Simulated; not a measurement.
# Mg3Fe: one candidate structure, part 2 of 2

Where does Mg3Fe go from the start given, BiF3 (D0_3) type (Fm-3m, No. 225)?

DFT PBE, scalar-relativistic, plane waves, PAW.

**4. Changing settings: scf.algorithm density_mixing, mixing.algorithm msr1, mixing.beta 0.05, mixing.ndim 2**

File input.yaml:

```yaml
crystal:
  lattice:
    - [0.0, 3.4043836874, 3.4043836874]
    - [3.4043836874, 0.0, 3.4043836874]
    - [3.4043836874, 3.4043836874, 0.0]
  atoms:
    - { symbol: Mg, position: [0.5, 0.5, 0.5] }
    - { symbol: Mg, position: [0.25, 0.25, 0.25] }
    - { symbol: Mg, position: [0.75, 0.75, 0.75] }
    - { symbol: Fe, position: [0.0, 0.0, 0.0], spin: 2.96 }
basis:
  ecutwfc: 420
kpoints:
  mp_grid: { grid: [12, 12, 12] }
hamiltonian:
  xc: pbe
scf:
  occupations: { method: gaussian, width: 0.1 }
  algorithm: density_mixing
  mixing: { algorithm: msr1, beta: 0.05, ndim: 2 }
output:
  forces: true
  eigenvalues: true
  stress: true
magnetization:
  spin_polarized: true
relax:
  adjacent_minimum: "off"
  f_tol: 0.01
  max_steps: 80
  cell: { stress_tol: 0.05 }
```

Run with:

```bash
> dft run input.yaml --threads 1 --pin off --max-ram 2560MiB --backend cpu --events-out ev --progress --plain --runs-dir out
```

What it wrote:

```text
Warning: RAYON_NUM_THREADS=1 ignored (pool sized by the plan → 1); use --threads N
Engine: dft, x86_64-unknown-linux-gnu
Pseudopotentials: kind: paw
Pseudopotential: Mg, paw, valence charge 10, recommended cutoff 420 eV (normal), Mg.paw
Pseudopotential: Fe, paw, valence charge 16, recommended cutoff 420 eV (normal), Fe.paw
Functional definition: PBE
  parameter kappa = 0.804
  parameter beta = 0.06672455060314922
  exchange = pbe_x(kappa = kappa, mu = beta*pi^2/3)
  correlation = pbe_c(beta = beta)
Crystal: 4 atoms, lattice volume = 78.912 Å³
Basis set: ecut = 420 eV, 1471 PW (Γ), exchange–correlation on 72×72×72 points (8 copies of the dense FFT grid, shifted against one another)
Bands: 30, of which v1, the nominal top of the filled ones, is band 23 counted from 1 (22 counted from 0)
Symmetry: 48 space group operations
Space group: Fm-3m (ITA 225), of the structure as read, at distance tolerance 4.3e-5 Å
Magnetic group: BNS 225.116 (UNI 1618), of the structure as read, at distance tolerance 4.3e-5 Å
k-points: 72 of 1728
Non-local potential: Mg, projectors of the file, l = 0: 3, l = 1: 2, l = 2: 1
Non-local potential: Fe, projectors of the file, l = 0: 3, l = 1: 2, l = 2: 3, l = 3: 1
PAW form: soft (Blöchl's): semilocal exchange-correlation on the pseudo side does not see the compensation charge
PAW one-centre angular grid: Mg, 110 points (default); XC on 64 Gauss nodes
PAW one-centre angular grid: Fe, 590 points (default); XC on 64 Gauss nodes
Initial density: superposition of atomic densities (chi_scale 0.1, normalization cell, long waves kept (reshape's long-wave potential 0.00 eV rms))
Starting moments: Σ|m| = 2.96 μB on 1 of 4 sites
Initial wavefunctions: pseudopotential atomic-orbital guess
Functional: x = pbe(κ = 0.804, μ = 0.2195149727645171), c = pbe(β = 0.06672455060314922)
iter 1 solved again at ethr=2.48e-3 eV; its pass at ethr=3.10e-3 eV (dr2=1.14e0 eV) is discarded
SCF iter   1: F=—  HF=-10250.674841 eV  |F-HF|=—  |Δ(HF+E_count)|=         —  Δρ=2.76e-2 (↑1.41e-2 ↓2.76e-2)  dr2=1.14e0  dr2_m=4.47e-2  M=2.849 μB ∫|m|=3.324 μB  β_m=0.05  ethr=2.48e-3  ⟨swp⟩=1.0  Hψ=21658  notcnv=0
Mixer restart at iter 1: flushing history
preconditioner: auto → Kerker (q_TF=auto, 2.494 Å⁻¹)  [metal: Δε(μ)=0.014 eV  Ē_g=5.401 eV  σ=0.100 eV  W_gap=0.08  n_scr=14 (ndim 2)  ℏωp=15.6 eV  f_vac=0.000  D(μ)=4.83/eV (n_scr^D=58)]
spin=Collinear: Kerker preconditioning applied to the charge; magnetization (m = ρ↑ − ρ↓) channel mixes plain (no charge-response kernel on spin).
SCF iter   2: F=—  HF=-10250.600767 eV  |F-HF|=—  |Δ(HF+E_count)|=   7.41e-2  Δρ=2.45e-2 (↑1.18e-2 ↓2.45e-2)  dr2=8.51e-1  dr2_m=4.22e-2  M=2.837 μB ∫|m|=3.321 μB  β_m=0.22  ethr=2.48e-3  ⟨swp⟩=1.4  Hψ=4453  notcnv=0
SCF iter   3: F=—  HF=-10250.448678 eV  |F-HF|=—  |Δ(HF+E_count)|=   1.52e-1  Δρ=7.88e-3 (↑7.88e-3 ↓5.32e-3)  dr2=7.68e-2  dr2_m=1.06e-2  M=2.714 μB ∫|m|=3.283 μB  β_m=0.52  ethr=1.85e-3  ⟨swp⟩=2.0  Hψ=6002  notcnv=0
SCF iter   4: F=—  HF=-10250.624509 eV  |F-HF|=—  |Δ(HF+E_count)|=         —  Δρ=6.63e-3 (↑3.23e-3 ↓6.63e-3)  dr2=8.40e-2  dr2_m=6.48e-3  M=2.619 μB ∫|m|=3.201 μB  β_m=0.52  ethr=1.67e-4  ⟨swp⟩=2.0  Hψ=8054  notcnv=0  defer=197
Mixer restart at iter 4: flushing history
SCF iter   5: F=—  HF=-10250.722934 eV  |F-HF|=—  |Δ(HF+E_count)|=   9.84e-2  Δρ=6.62e-3 (↑2.95e-3 ↓6.62e-3)  dr2=6.58e-2  dr2_m=1.14e-2  M=2.570 μB ∫|m|=3.152 μB  β_m=0.76  ethr=1.67e-4  ⟨swp⟩=2.0  Hψ=5831  notcnv=0  defer=203
SCF iter   6: F=—  HF=-10250.766342 eV  |F-HF|=—  |Δ(HF+E_count)|=   4.34e-2  Δρ=4.68e-3 (↑2.33e-3 ↓4.68e-3)  dr2=2.96e-2  dr2_m=6.40e-3  M=2.519 μB ∫|m|=3.097 μB  β_m=0.57  ethr=1.43e-4  ⟨swp⟩=2.0  Hψ=6336  notcnv=0  defer=203
SCF iter   7: F=—  HF=-10250.764337 eV  |F-HF|=—  |Δ(HF+E_count)|=   2.00e-3  Δρ=3.63e-3 (↑1.43e-3 ↓3.63e-3)  dr2=1.20e-2  dr2_m=1.30e-3  M=2.529 μB ∫|m|=3.104 μB  β_m=0.94  ethr=6.43e-5  ⟨swp⟩=2.0  Hψ=6698  notcnv=0  defer=205
SCF iter   8: F=—  HF=-10250.769096 eV  |F-HF|=—  |Δ(HF+E_count)|=   4.76e-3  Δρ=2.20e-3 (↑2.20e-3 ↓1.70e-3)  dr2=4.31e-3  dr2_m=8.41e-4  M=2.526 μB ∫|m|=3.104 μB  β_m=0.85  ethr=2.61e-5  ⟨swp⟩=2.1  Hψ=8638  notcnv=0  defer=204
SCF iter   9: F=—  HF=-10250.768071 eV  |F-HF|=—  |Δ(HF+E_count)|=   1.02e-3  Δρ=1.37e-3 (↑3.67e-4 ↓1.37e-3)  dr2=1.67e-3  dr2_m=2.40e-4  M=2.536 μB ∫|m|=3.118 μB  β_m=0.92  ethr=9.37e-6  ⟨swp⟩=2.0  Hψ=8154  notcnv=0  defer=202
SCF iter  10: F=—  HF=-10250.768503 eV  |F-HF|=—  |Δ(HF+E_count)|=   4.32e-4  Δρ=9.70e-4 (↑6.72e-4 ↓9.70e-4)  dr2=9.67e-4  dr2_m=8.50e-5  M=2.532 μB ∫|m|=3.114 μB  β_m=0.86  ethr=3.63e-6  ⟨swp⟩=2.0  Hψ=7823  notcnv=0  defer=202
SCF iter  11: F=—  HF=-10250.768621 eV  |F-HF|=—  |Δ(HF+E_count)|=   1.18e-4  Δρ=4.36e-4 (↑3.27e-4 ↓4.36e-4)  dr2=1.15e-4  dr2_m=4.72e-5  M=2.532 μB ∫|m|=3.115 μB  β_m=0.91  ethr=2.10e-6  ⟨swp⟩=2.0  Hψ=7664  notcnv=0  defer=202
SCF iter  12: F=—  HF=-10250.768685 eV  |F-HF|=—  |Δ(HF+E_count)|=   6.39e-5  Δρ=4.75e-4 (↑1.37e-4 ↓4.75e-4)  dr2=1.77e-4  dr2_m=2.70e-5  M=2.529 μB ∫|m|=3.112 μB  β_m=0.95  ethr=2.50e-7  ⟨swp⟩=2.0  Hψ=7735  notcnv=0  defer=202
SCF iter  13: F=—  HF=-10250.768746 eV  |F-HF|=—  |Δ(HF+E_count)|=   6.11e-5  Δρ=3.71e-4 (↑3.71e-4 ↓2.48e-4)  dr2=1.63e-4  dr2_m=1.01e-5  M=2.530 μB ∫|m|=3.112 μB  β_m=0.82  ethr=2.50e-7  ⟨swp⟩=2.0  Hψ=7770  notcnv=0  defer=203
SCF iter  14: F=—  HF=-10250.768725 eV  |F-HF|=—  |Δ(HF+E_count)|=   2.12e-5  Δρ=2.04e-4 (↑4.64e-5 ↓2.04e-4)  dr2=2.82e-5  dr2_m=5.64e-6  M=2.529 μB ∫|m|=3.111 μB  β_m=0.91  ethr=2.50e-7  ⟨swp⟩=2.0  Hψ=7761  notcnv=0  defer=203
SCF iter  15: F=—  HF=-10250.768727 eV  |F-HF|=—  |Δ(HF+E_count)|=   2.23e-6  Δρ=8.87e-5 (↑3.54e-5 ↓8.87e-5)  dr2=1.82e-6  dr2_m=1.84e-6  M=2.529 μB ∫|m|=3.111 μB  β_m=0.95  ethr=6.12e-8  ⟨swp⟩=2.0  Hψ=7028  notcnv=0  defer=203
SCF iter  16: F=—  HF=-10250.768731 eV  |F-HF|=—  |Δ(HF+E_count)|=   4.06e-6  Δρ=7.77e-5 (↑3.21e-5 ↓7.77e-5)  dr2=5.35e-6  dr2_m=6.24e-7  M=2.528 μB ∫|m|=3.111 μB  β_m=0.95  ethr=3.97e-9  ⟨swp⟩=2.0  Hψ=7718  notcnv=0  defer=203
SCF iter  17: F=—  HF=-10250.768734 eV  |F-HF|=—  |Δ(HF+E_count)|=   2.31e-6  Δρ=8.37e-5 (↑8.37e-5 ↓6.40e-5)  dr2=1.12e-5  dr2_m=2.13e-7  M=2.529 μB ∫|m|=3.111 μB  β_m=0.73  ethr=3.97e-9  ⟨swp⟩=2.1  Hψ=7747  notcnv=0  defer=203
SCF iter  18: F=—  HF=-10250.768732 eV  |F-HF|=—  |Δ(HF+E_count)|=   1.66e-6  Δρ=2.79e-5 (↑9.60e-6 ↓2.79e-5)  dr2=1.77e-7  dr2_m=1.79e-7  M=2.528 μB ∫|m|=3.111 μB  β_m=0.87  ethr=3.97e-9  ⟨swp⟩=2.0  Hψ=7824  notcnv=0  defer=203
SCF iter  19: F=—  HF=-10250.768732 eV  |F-HF|=—  |Δ(HF+E_count)|=   2.30e-7  Δρ=1.63e-5 (↑4.06e-6 ↓1.63e-5)  dr2=7.16e-8  dr2_m=5.48e-8  M=2.528 μB ∫|m|=3.111 μB  β_m=0.93  ethr=3.85e-10  ⟨swp⟩=2.1  Hψ=6104  notcnv=0  defer=203
SCF iter  20: F=—  HF=-10250.768732 eV  |F-HF|=—  |Δ(HF+E_count)|=   1.60e-7  Δρ=6.76e-6 (↑6.76e-6 ↓4.57e-6)  dr2=5.55e-8  dr2_m=4.07e-9  M=2.528 μB ∫|m|=3.111 μB  β_m=0.64  ethr=1.56e-10  ⟨swp⟩=2.0  Hψ=7704  notcnv=0  defer=203
SCF iter  21: F=—  HF=-10250.768732 eV  |F-HF|=—  |Δ(HF+E_count)|=  3.07e-10  Δρ=6.51e-6 (↑3.84e-6 ↓6.51e-6)  dr2=5.42e-8  dr2_m=2.71e-9  M=2.528 μB ∫|m|=3.111 μB  β_m=0.52  ethr=1.21e-10  ⟨swp⟩=2.0  Hψ=7700  notcnv=0  defer=203
SCF iter  22: F=-10250.768732 eV  HF=-10250.768732 eV  |F-HF|=1.69e-9  |Δ(HF+E_count)|=   6.16e-9  Δρ=2.46e-6 (↑8.23e-7 ↓2.46e-6)  dr2=1.72e-9  dr2_m=1.36e-9  M=2.528 μB ∫|m|=3.111 μB  ethr=1.18e-10  ⟨swp⟩=6.9  Hψ=18508  notcnv=0
SCF 1 converged in 22 iterations: F = -10250.768732 eV  dr2 = 1.72e-9
relax step   1: F+E_penalty+E_count = -10250.76873226 eV  Δ(F+E_penalty+E_count) = +0.000e0 eV  max|allowed force component| = 7.806e-18 eV/Å  Δτ_max = 0.0000 Å  P = -2.677 GPa  Ω = 78.912 Å³  (22 SCF iters, dr2 threshold 1.00e-7 eV, accepted)
[... 24 lines left out ...]
relax step   2: F+E_penalty+E_count = -10250.80971577 eV  Δ(F+E_penalty+E_count) = -4.098e-2 eV  max|allowed force component| = 2.226e-17 eV/Å  Δτ_max = 0.0000 Å  P = +0.138 GPa  Ω = 74.072 Å³  energy of the carried Pulay correction = +4.386e-4 eV  (15 SCF iters, dr2 threshold 4.00e-7 eV, accepted)
[... 18 lines left out ...]
relax step   3: F+E_penalty+E_count = -10250.80978267 eV  Δ(F+E_penalty+E_count) = -6.690e-5 eV  max|allowed force component| = 7.517e-18 eV/Å  Δτ_max = 0.0000 Å  P = -0.012 GPa  Ω = 74.295 Å³  energy of the carried Pulay correction = +4.177e-4 eV  (13 SCF iters, dr2 threshold 4.75e-8 eV, accepted)
[... 24 lines left out ...]
relax step   4: F+E_penalty+E_count = -10250.80931200 eV  Δ(F+E_penalty+E_count) = +4.707e-4 eV  max|allowed force component| = 7.951e-18 eV/Å  Δτ_max = 0.0000 Å  P = -0.006 GPa  Ω = 74.295 Å³  stress off target by 6.29e-3 GPa  SCF on the basis re-selected at this cell (its energy is not comparable with the rows above)  (18 SCF iters)
basis re-selected at this cell: Δ(F+E_penalty+E_count) = +4.707e-4 eV, ΔP = +0.006 GPa vs the last step (what re-selecting the basis moved, of the pressure what is left beyond the Pulay correction that the steps carried, after the strain that the cell walked since its last selection, with what the two solves' SCF thresholds leave and, on support functions, any second-order correction that the steps lacked; it is no measure of the basis error at this ecutwfc). The dense FFT grid was sized anew with the basis: this SCF ran on 32×32×32 points, the steps before it on 36×36×36, so part of this shift can come from that change (see relax.cell in the input reference). This SCF's stress stands 6.29e-3 GPa from its target on what of the cell is left free (relax.cell.stress_tol is 5.00e-2 GPa) and its largest allowed force component is 7.95e-18 eV/Å (relax.f_tol is 1.00e-2 eV/Å): within both
SCF converged after 18 iterations
Magnetization: 2.4553 μB (24.2277 up, 21.7723 down)
Absolute magnetization: 2.9974 μB (∫|ρ↑−ρ↓|, with the PAW one-centre terms)
Spin contamination: 0.2221 ħ² per cell (⟨S²⟩ above its minimum at these occupations)
Per-site moments (μB) at R_I (Å): [(-0.04190502926309849, 1.1919663100364575), (-0.04840841044184883, 1.1919663100364575), (-0.04840841044184861, 1.1919663100364566), (2.642286205560886, 1.1919663100364566)]
Free energy (F): -10250.809312 eV
Harris-Foulkes:  -10250.809312 eV  (|F-HF|=1.82e-12)
Internal energy: -10250.782282 eV  (E = F + TS)
E sigma→0 (E₀):  -10250.795797 eV
Entropy (-TS):   -0.027030 eV (-6.757 meV/atom)
Fermi energy:    8.053934 eV
--- Per-component energies (eV) ---
  E_band       = -1366.973758
  E_kinetic    = 573.042108
  E_local      = -7446.918259  (includes V_loc(G=0)·N_el)
  E_nonlocal   = 511.473901
  E_hartree    = 2821.374867
  E_xc         = -201.935351
  E_vxc        = -260.061972  (∫ρ·V_xc dr)
  E_paw        = -2246.306849  (= ΣΔE_a)
  E_vpaw       = -387.260025  (= ΣTr[D̂ρ^β])
  E_aug_tail   = 0.000870  (compensation charges beyond the density's cutoff)
  E_ewald      = -4261.513570
  E_smearing   = -0.027030  (= −TS)
  E_closure    = 0.000000  (closes the sum)
  Σ components = -10250.809312   (vs F -10250.809312, Δ=0.00e0)
--- Forces (eV/Å), atoms counted from 1 ---
  atom   1  Mg    -0.00000000     0.00000000     0.00000000
  atom   2  Mg    -0.00000000    -0.00000000     0.00000000
  atom   3  Mg     0.00000000     0.00000000    -0.00000000
  atom   4  Fe     0.00000000    -0.00000000     0.00000000
  max |Σ_I F_I| component: 3.47e-18 eV/Å
--- Stress (GPa, compression-positive) ---
       -0.006291       0.000000      -0.000000
        0.000000      -0.006291       0.000000
        0.000000       0.000000      -0.006291
  P = ⅓ Tr σ = -0.0063 GPa (-0.063 kbar)
--- Band table (eV; the first three rows and the last of 144) ---
  k-point 0 ↑: bands = ["-80.1579", "-67.7181", "-67.2890", "-67.2876", "-46.2189", "-46.2189", "-46.2189", "-34.4716", "-34.4716", "-34.4716", "-34.0454", "-34.0454", "-34.0454", "-34.0359", "-34.0359", "-34.0359", "0.7122", "5.6298", "5.6298", "5.6298", "5.6401", "5.6401", "9.9511", "9.9511", "9.9511", "11.2462", "11.2462", "11.2462", "12.7470", "13.0640"]
[... 3 lines left out ...]
--- Relaxed structure (3 steps of the walk, 3 accepted, 1 SCFs on fresh bases) ---
  F+E_penalty+E_count = -10250.80931200 eV   max|allowed force component| = 7.951e-18 eV/Å   (the final SCF, on the basis selected at the relaxed cell)
  cell:  # Å, volume = 74.2948 Å³
    - [-4.4584505287836414e-35, 3.3366403392218844, 3.3366403392218844]
    - [3.3366403392218844, 1.847072361924651e-34, 3.3366403392218844]
    - [3.3366403392218844, 3.3366403392218844, -1.7833802115134564e-34]
  atoms:
    - { symbol: Mg, position: [0.5000000000000001, 0.5000000000000001, 0.5000000000000001] }
    - { symbol: Mg, position: [0.25000000000000006, 0.25000000000000006, 0.25000000000000006] }
    - { symbol: Mg, position: [0.7500000000000002, 0.7500000000000002, 0.7500000000000002] }
    - { symbol: Fe, position: [-5.64486758162081e-34, 6.399898315468893e-34, 5.228311601141695e-34] }
```

It took 82 s on 1 thread of INTEL XEON PLATINUM 8581C at 2.10GHz (Emerald Rapids), shared host; peak memory 0.58 GiB.

| run | ending | energy change | pressure (GPa) | gap (eV) | abs. moment (μB) | force (eV/Å) | cycles | time |
| --- | --- | --- | --- | --- | --- | --- | --- | --- |
| step 3 | converged | 0 | 0.0 | 0.00 | 3.00 | 0.00 | - | 62 s |
| variant | converged | 0.0 meV/atom | 0.0 | 0.00 | 3.00 | 0.00 | - | 82 s |

With the changed solver and mixing the energy agrees within 0.5 meV/atom.

**5. Results**

The summary covers parts 1 to 2. Changes of volume or cell count from the first structure of part 1.

Formation energies count from the elements, computed with the same settings in runs not shown here.

| quantity | value |
| --- | --- |
| cell (conventional) | a = 6.673 Å, b = 6.673 Å, c = 6.673 Å, α = 90.00°, β = 90.00°, γ = 90.00° |
| space group | Fm-3m (No. 225) |
| volume | 18.57 Å³/atom |
| gap on the mesh | none (metal) |
| formation energy from the elements | +0.273 eV/atom |
| largest moment | 2.64 μB |

In words: The space group stayed Fm-3m, and from the first guess the volume went from 19.73 to 18.57 Å³/atom. The formation energy of +0.27 eV/atom is positive, so the elements lie lower than this structure; another structure of the compound can lie lower.
